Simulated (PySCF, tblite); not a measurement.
# C₃H₆N₂SeSi: geometry, infrared bands and NMR shifts

Wanted: the infrared bands and NMR shifts of C₃H₆N₂SeSi (`[SeH][SiH2]n1ccnc1`), by calculation.

Computed with tblite 0.8.0 and PySCF 2.14.0, with density-fitted response routines of our own, on a single molecule in the gas phase. Atoms are numbered from 0 throughout.

### 1 The starting structure

13 atoms, charge 0, multiplicity 1; geometry from: force field or distance geometry start.

Bonds of the start (Å): Se0–Si1 2.29, Si1–N2 1.77, N2–C3 1.35, C3–C4 1.39, C4–N5 1.37, N5–C6 1.35, C6–N2 1.36, Se0–H7 1.53, Si1–H8 1.48, Si1–H9 1.47, C3–H10 1.10, C4–H11 1.10, C6–H12 1.07.

### 2 Optimising the geometry with GFN2-xTB

Job settings and geometry (Å):

```
{"job": {"kind": "relax", "xc": "GFN2-xTB", "basis": "xTB"}, "charge": 0, "multiplicity": 1}
Se     2.805700     0.587100     1.111500
Si     1.498600    -0.808300    -0.142200
N     -0.165600    -0.196800    -0.204100
C     -1.075000    -0.380900     0.770800
C     -2.254700     0.229600     0.375000
N     -2.057300     0.791800    -0.863700
C     -0.772500     0.520700    -1.192000
H      2.810700     2.026900     0.590400
H      1.590000    -2.138000     0.490600
H      2.086200    -0.819800    -1.492200
H     -0.939100    -0.920500     1.717200
H     -3.203300     0.266000     0.933700
H     -0.328000     0.842800    -2.112600
```

On the command line:

```console
$ OMP_NUM_THREADS=1 python probes_run.py task.json out
```

One launch serves the whole session: the jobs run in the order shown.

The log of the run:

```text
step      E/eV     max force
  0    -551.47875    2.974
  1    -551.65612    0.974
  2    -551.70581    0.769
  3    -551.75551    0.457
  4    -551.77208    0.529
  5    -551.80922    0.438
  6    -551.82947    0.592
  7    -551.84519    0.367
  8    -551.85286    0.202
  9    -551.85698    0.156
 10    -551.86001    0.160
 11    -551.86362    0.177
 12    -551.86754    0.196
 13    -551.87125    0.162
 14    -551.87321    0.089
 15    -551.87400    0.063
 16    -551.87441    0.059
 17    -551.87494    0.069
 18    -551.87570    0.088
 19    -551.87651    0.075
 20    -551.87711    0.060
 21    -551.87752    0.046
 22    -551.87790    0.061
 23    -551.87831    0.066
 24    -551.87870    0.067
 25    -551.87905    0.066
 26    -551.87937    0.049
 27    -551.87964    0.054
 28    -551.87983    0.043
 29    -551.87995    0.026
 30    -551.88004    0.028
 31    -551.88012    0.029
 32    -551.88018    0.028
 33    -551.88022    0.020
 34    -551.88028    0.025
 35    -551.88037    0.031
 36    -551.88049    0.040
 37    -551.88062    0.042
 38    -551.88074    0.031
 39    -551.88087    0.036
 40    -551.88108    0.045
 41    -551.88139    0.053
 42    -551.88169    0.052
 43    -551.88192    0.037
 44    -551.88212    0.035
 45    -551.88236    0.044
 46    -551.88269    0.058
 47    -551.88304    0.050
 48    -551.88329    0.041
 49    -551.88346    0.043
 50    -551.88367    0.054
 51    -551.88402    0.083
 52    -551.88452    0.101
 53    -551.88499    0.085
 54    -551.88564    0.048
 55    -551.88598    0.048
 56    -551.88631    0.062
 57    -551.88675    0.055
 58    -551.88708    0.059
 59    -551.88729    0.097
 60    -551.88773    0.062
 61    -551.88839    0.063
 62    -551.88926    0.065
 63    -551.88973    0.064
 64    -551.88996    0.070
 65    -551.89032    0.043
 66    -551.89059    0.043
 67    -551.89111    0.053
 68    -551.89148    0.059
 69    -551.89177    0.048
 70    -551.89194    0.058
 71    -551.89205    0.039
 72    -551.89216    0.022
 73    -551.89221    0.019
 74    -551.89229    0.022
 75    -551.89238    0.022
 76    -551.89247    0.016
 77    -551.89253    0.017
 78    -551.89256    0.015
 79    -551.89259    0.015
 80    -551.89263    0.016
 81    -551.89268    0.016
 82    -551.89273    0.020
 83    -551.89278    0.020
 84    -551.89282    0.017
 85    -551.89286    0.020
 86    -551.89291    0.021
 87    -551.89296    0.026
 88    -551.89305    0.028
 89    -551.89322    0.032
 90    -551.89354    0.046
 91    -551.89401    0.057
 92    -551.89463    0.064
 93    -551.89524    0.061
 94    -551.89019    0.391
 95    -551.89579    0.050
 96    -551.89607    0.038
 97    -551.89497    0.224
 98    -551.89663    0.019
 99    -551.89690    0.014
100    -551.89517    0.220
101    -551.89713    0.016
102    -551.89726    0.018
103    -551.89710    0.112
104    -551.89748    0.020
105    -551.89756    0.024
106    -551.89766    0.047
107    -551.89772    0.029
108    -551.89780    0.012
109    -551.89784    0.013
110    -551.89790    0.016
111    -551.89797    0.015
112    -551.89814    0.025
113    -551.89837    0.024
114    -551.89864    0.059
115    -551.89881    0.041
116    -551.89936    0.036
117    -551.89987    0.038
118    -551.90001    0.040
119    -551.90013    0.021
120    -551.90021    0.021
121    -551.90026    0.023
122    -551.90033    0.018
123    -551.90039    0.018
124    -551.90043    0.018
125    -551.90047    0.019
126    -551.90050    0.019
127    -551.90052    0.019
128    -551.90054    0.017
129    -551.90057    0.019
130    -551.90062    0.026
131    -551.90073    0.044
132    -551.90098    0.070
133    -551.90139    0.100
134    -551.90187    0.100
135    -551.90269    0.101
136    -551.90139    0.176
137    -551.90343    0.064
138    -551.90349    0.133
139    -551.90394    0.058
140    -551.90435    0.032
141    -551.90491    0.044
142    -551.90510    0.032
143    -551.90533    0.039
144    -551.90555    0.025
145    -551.90555    0.072
146    -551.90570    0.039
147    -551.90577    0.018
148    -551.90583    0.019
149    -551.90590    0.030
150    -551.90594    0.021
151    -551.90599    0.015
152    -551.90602    0.012
153    -551.90604    0.009
```

Hardware: 1 thread of Arm Neoverse V1, shared host.

Along the way: (not every step is listed)

```
step  energy from step 0 (eV)  largest force (eV/Å)
   0                   0.0000                2.9740
   1                  -0.1774                0.9739
   2                  -0.2271                0.7691
   3                  -0.2768                0.4568
   4                  -0.2933                0.5291
   5                  -0.3305                0.4383
   6                  -0.3507                0.5921
   7                  -0.3664                0.3672
   8                  -0.3741                0.2023
  22                  -0.3991                0.0609
  36                  -0.4017                0.0396
  50                  -0.4049                0.0536
  64                  -0.4112                0.0704
  78                  -0.4138                0.0153
  92                  -0.4159                0.0638
 106                  -0.4189                0.0465
 120                  -0.4215                0.0206
 134                  -0.4231                0.0999
 148                  -0.4271                0.0189
 149                  -0.4271                0.0297
 150                  -0.4272                0.0206
 151                  -0.4272                0.0149
 152                  -0.4273                0.0122
 153                  -0.4273                0.0092
```

Distances of close pairs at the start and the end, largest changes first:

```
  bond  before (Å)  after (Å)  change (Å)
Se0–H7       1.531      1.437      -0.094
 N5–C6       1.354      1.293      -0.061
 N2–C3       1.346      1.377      +0.031
C4–H11       1.102      1.071      -0.030
 C3–C4       1.386      1.358      -0.028
Si1–N2       1.774      1.746      -0.028
C3–H10       1.098      1.071      -0.027
Si1–H8       1.475      1.458      -0.018
```

The end geometry stands in the next job.

### 3 Harmonic vibrations with GFN2-xTB

Job settings and geometry (Å):

```
{"job": {"kind": "ir", "xc": "GFN2-xTB", "basis": "xTB"}, "charge": 0, "multiplicity": 1}
Se     2.717319     0.241396     1.415089
Si     1.592131    -0.690696    -0.328674
N     -0.067519    -0.152330    -0.267729
C     -0.855472     0.037870     0.845113
C     -2.088148     0.392569     0.399899
N     -2.091893     0.426220    -0.965382
C     -0.894584     0.099876    -1.326899
H      1.919260     1.432988     1.511310
H      1.652879    -2.135509    -0.143320
H      2.101227    -0.213939    -1.608814
H     -0.464130    -0.096786     1.833218
H     -2.971058     0.629289     0.958296
H     -0.554400     0.029539    -2.339835
```

The log of the run:

```text
mode    cm-1     km/mol
  1      26.7      6.49
  2      77.4      3.25
  3     106.9     19.06
  4     146.2      0.84
  5     213.6      0.01
  6     375.8     37.66
  7     467.4     59.07
  8     500.0     58.76
  9     561.5     32.00
 10     596.4     46.73
 11     601.4     11.26
 12     637.5     19.27
 13     714.9    502.01
 14     747.5    201.50
 15     771.1      8.73
 16     806.7      3.64
 17     834.2      2.75
 18     887.7     22.02
 19     970.3      5.59
 20    1071.3     75.17
 21    1099.8      9.62
 22    1163.7     14.59
 23    1238.5     79.38
 24    1261.8     83.90
 25    1366.0    127.13
 26    1470.6    141.71
 27    1543.4     64.86
 28    2076.1    321.08
 29    2304.8    292.50
 30    2307.7    148.56
 31    3162.4     13.27
 32    3176.4     22.69
 33    3180.8     15.34
```

Which atoms move in the most intense modes:

```
cm⁻¹  km/mol                               atoms
 715   502.0           H8 43 %, H9 36 %, H7 10 %
 748   201.5                    H9 49 %, H8 44 %
1262    83.9           N2 47 %, C6 28 %, C3 11 %
1366   127.1  N2 29 %, C4 21 %, N5 17 %, C3 15 %
1471   141.7  C3 32 %, C6 26 %, C4 20 %, N5 12 %
2076   321.1                             H7 99 %
2305   292.5                    H8 63 %, H9 32 %
2308   148.6                    H9 65 %, H8 33 %
```

### 4 Nuclear shieldings: PBE0/pcSseg-1

The job, as its differences from that of step 3:

```diff
@@ -1,2 +1,2 @@
-{"job": {"kind": "ir", "xc": "GFN2-xTB", "basis": "xTB"}, "charge": 0, "multiplicity": 1}
+{"job": {"kind": "nmr", "xc": "PBE0", "basis": "pcSseg-1"}, "charge": 0, "multiplicity": 1}
 Se     2.717319     0.241396     1.415089
```

Level: GIAO PBE0/pcSseg-1 NMR shielding, non-relativistic, gas phase.

The log of the run:

```text
coarse grid: 54360 points
cycle   1  E = -2917.5005931104  dE =  2.539e-01  |g| = 7.491e-01  |ddm| = 3.567e+00
cycle   2  E = -2917.4495192338  dE =  5.107e-02  |g| = 7.089e-01  |ddm| = 1.101e+00
cycle   3  E = -2917.5273187776  dE = -7.780e-02  |g| = 3.416e-01  |ddm| = 9.014e-01
cycle   4  E = -2917.5526405965  dE = -2.532e-02  |g| = 6.580e-02  |ddm| = 2.799e-01
cycle   5  E = -2917.5533329625  dE = -6.924e-04  |g| = 2.282e-02  |ddm| = 6.001e-02
cycle   6  E = -2917.5534407739  dE = -1.078e-04  |g| = 5.494e-03  |ddm| = 1.972e-02
cycle   7  E = -2917.5534470723  dE = -6.298e-06  |g| = 1.549e-03  |ddm| = 5.713e-03
final grid: 112840 points
cycle   8  E = -2917.5533882853  dE =  4.549e-07  |g| = 2.083e-03  |ddm| = 3.371e-03
cycle   9  E = -2917.5533869786  dE =  1.307e-06  |g| = 3.094e-03  |ddm| = 4.468e-03
cycle  10  E = -2917.5533893496  dE = -2.371e-06  |g| = 2.617e-04  |ddm| = 2.705e-03
cycle  11  E = -2917.5533893669  dE = -1.725e-08  |g| = 2.221e-05  |ddm| = 2.544e-04
cycle  12  E = -2917.5533893670  dE = -7.276e-11  |g| = 5.565e-06  |ddm| = 2.200e-05
converged SCF energy = -2917.5533893670

GIAO shielding tensors (ppm)
atom      isotropic    diamagn.    paramagn.     s11        s22        s33       span
  0 Se    2235.507    3002.073    -766.566   1929.146   2129.439   2647.934    718.788
  1 Si     370.850     879.805    -508.955    322.654    385.064    404.831     82.177
  2 N       85.132     331.381    -246.248    -11.396     77.217    189.576    200.972
  3 C       62.026     253.322    -191.296    -25.098     68.714    142.461    167.559
  4 C       48.360     257.374    -209.013    -33.171     49.701    128.550    161.721
  5 N      -44.792     332.973    -377.766   -267.863   -110.627    244.114    511.977
  6 C       43.422     251.065    -207.642    -35.616     58.032    107.851    143.467
  7 H       31.161      31.756      -0.595     20.950     26.697     45.835     24.885
  8 H       25.805      28.271      -2.466     21.908     23.760     31.746      9.838
  9 H       25.676      28.976      -3.300     20.523     24.734     31.770     11.247
 10 H       24.494      32.804      -8.309     20.246     23.737     29.499      9.253
 11 H       24.214      31.258      -7.044     21.365     24.197     27.080      5.715
 12 H       24.332      30.594      -6.262     19.981     24.782     28.234      8.252
```

Run time: 37 s. Hardware: 1 thread of Arm Neoverse V1, shared host; peak memory 0.87 GiB.

Shifts follow as δ = σ(reference) − σ, with reference shieldings (ppm) from runs at the same level and on the same kind of geometry: 1H TMS 31.72, 13C TMS 186.9, 29Si TMS 349.2, 15N NH3 267.7, 77Se Me2Se 1758. The references are single molecules in the gas phase, so shifts against H2O, NH3, PH3, H3PO4 or CFCl3 are not on the usual liquid scales and can be off by tens of ppm. Atoms listed in one row are averaged.

```
 atoms                                              environment  σ (ppm)  δ (ppm)
    C6                 aromatic CH between two ring heteroatoms     43.4    143.5
    C4                      aromatic CH next to a ring nitrogen     48.4    138.6
    C3                      aromatic CH next to a ring nitrogen     62.0    124.9
   H11       hydrogen on an aromatic CH next to a ring nitrogen    24.21     7.50
   H12  hydrogen on an aromatic CH between two ring heteroatoms    24.33     7.38
   H10       hydrogen on an aromatic CH next to a ring nitrogen    24.49     7.22
H8, H9                    hydrogen on a silicon bonded to N, Se    25.74     5.98
    H7                      hydrogen on a selenium bonded to Si    31.16     0.56
   Se0                                 selenium bonded to Si, H     2236     -477
   Si1                             silicon bonded to N, Se, 2 H    370.8    -21.7
    N5                       pyridine-type nitrogen of an azole    -44.8    312.5
    N2                               pyrrole-type ring nitrogen     85.1    182.6
```

The run also stored atomic charges by several schemes (e):

```
atoms  Mulliken    IAO  Hirshfeld  ESP fit
  Se0     -0.42  -0.22      -0.08    -0.26
  Si1      0.80   0.78       0.36     0.39
   N2     -0.70  -0.37      -0.11    -0.17
   C3      0.08  -0.14      -0.04    -0.37
   C4      0.01  -0.09      -0.04     0.28
   N5     -0.40  -0.32      -0.21    -0.62
   C6      0.30   0.04       0.04     0.32
```

Mayer bond orders: Se0–Si1 0.98, Si1–N2 0.82, N2–C3 1.09, C3–C4 1.58, C4–N5 1.31, N5–C6 1.67, C6–N2 1.13.

Ring of atoms N2, C3, C4, N5, C6: NICS(0) -12.0, NICS(1) -11.1, NICS(1)zz -29.9 ppm (means of both faces).

Orbitals, density, ELF and potential are computed afterwards from the orbital file.

Frontier orbitals at PBE0/pcSseg-1, with the share of their density that lies nearest to each atom:

```
orbital  energy (eV)                          lies on
   HOMO        -6.94  C3 32 %; C4, C6 about 23 % each
   LUMO        -0.47      H7 24 %; Se0 21 %; Si1 18 %
```

ELF in a plane through or near 5 of the atoms.

Ten even steps from ' ' (0.00) to '@' (1.00):
```
                                                        
                                                        
                                                        
          ..::::....                                    
      ::==******++--::                                  
    ::==##%%##******--..  ..----..      ..--::          
    ==**%%**--++::++++..  ::++**==--::--%%@@@@++        
  ..++##%%==**++::--==    ::++**####++**@@@@@@%%        
    ==**%%##::::==**==....--++**##%%==--%%@@##--        
    ::++**######%%%%==--++####**--++====++::            
      ..::::--++--..  ++%%******..--######==..          
            ..====::  --######%%--%%--%%##%%**::        
            ++@@@@@@@@==....--::****####@@@@%%--        
          ..%%@@@@@@@@++  ..**@@##==--++%%%%**..        
          ..##@@@@@@@@::  **@@@@@@**    ::::            
            ::##@@@@**    **@@@@@@**                    
                            --##**..                    
                                                        
                                                        
                                                        
```
The map spans 11.1 Å across and 9.7 Å up, centred on the molecule. Atoms in the plane (x, y in Å): Se0 (-2.7, 1.4), N5 (2.2, -0.8), C6 (1.0, -1.2), H9 (-2.0, -1.7), H12 (0.7, -2.2).

On the surface of density 0.002 e/bohr³ the electrostatic potential runs from -1.98 V near N5 to 1.77 V near H8.

### 5 What came out

```
                                                              quantity                             value
                             strongest single infrared mode (GFN2-xTB)              715 cm⁻¹, 502 km/mol
                                          zero-point energy (GFN2-xTB)                     52.1 kcal/mol
                                13C shifts against TMS (PBE0/pcSseg-1)           143.5, 138.6, 124.9 ppm
1H shifts against TMS (PBE0/pcSseg-1, means over atoms taken as alike)  7.50, 7.38, 7.22, 5.98, 0.56 ppm
                             77Se shifts against Me2Se (PBE0/pcSseg-1)                          -477 ppm
                               29Si shifts against TMS (PBE0/pcSseg-1)                         -21.7 ppm
                                15N shifts against NH3 (PBE0/pcSseg-1)                  312.5, 182.6 ppm
                                 surface potential, least and greatest                -1.98 V and 1.77 V
```

What this shows: Over 153 steps the energy fell by 0.427 eV; of the close pairs, Se0–H7 changed most, 1.531 to 1.437 Å. No mode is imaginary among the 33: a minimum at this level. The strongest single mode, at 715 cm⁻¹, moves mainly H8 and H9. Unscaled tight-binding wavenumbers are off by several per cent, some by more. Its intensities can rank the bands wrongly. At PBE0/pcSseg-1: The largest span, 719 ppm, is at Se0, where the paramagnetic term is -767 ppm. NICS(1)zz of -30 ppm above the planar ring from N2 marks a diatropic (aromatic) ring current. By nearest atom (PBE0/pcSseg-1), the HOMO sits on C3 32 %; C4, C6 about 23 % each and the LUMO on H7 24 %; Se0 21 %. Spin-orbit coupling is left out, which matters for shieldings and couplings at and beside the heavy atoms.
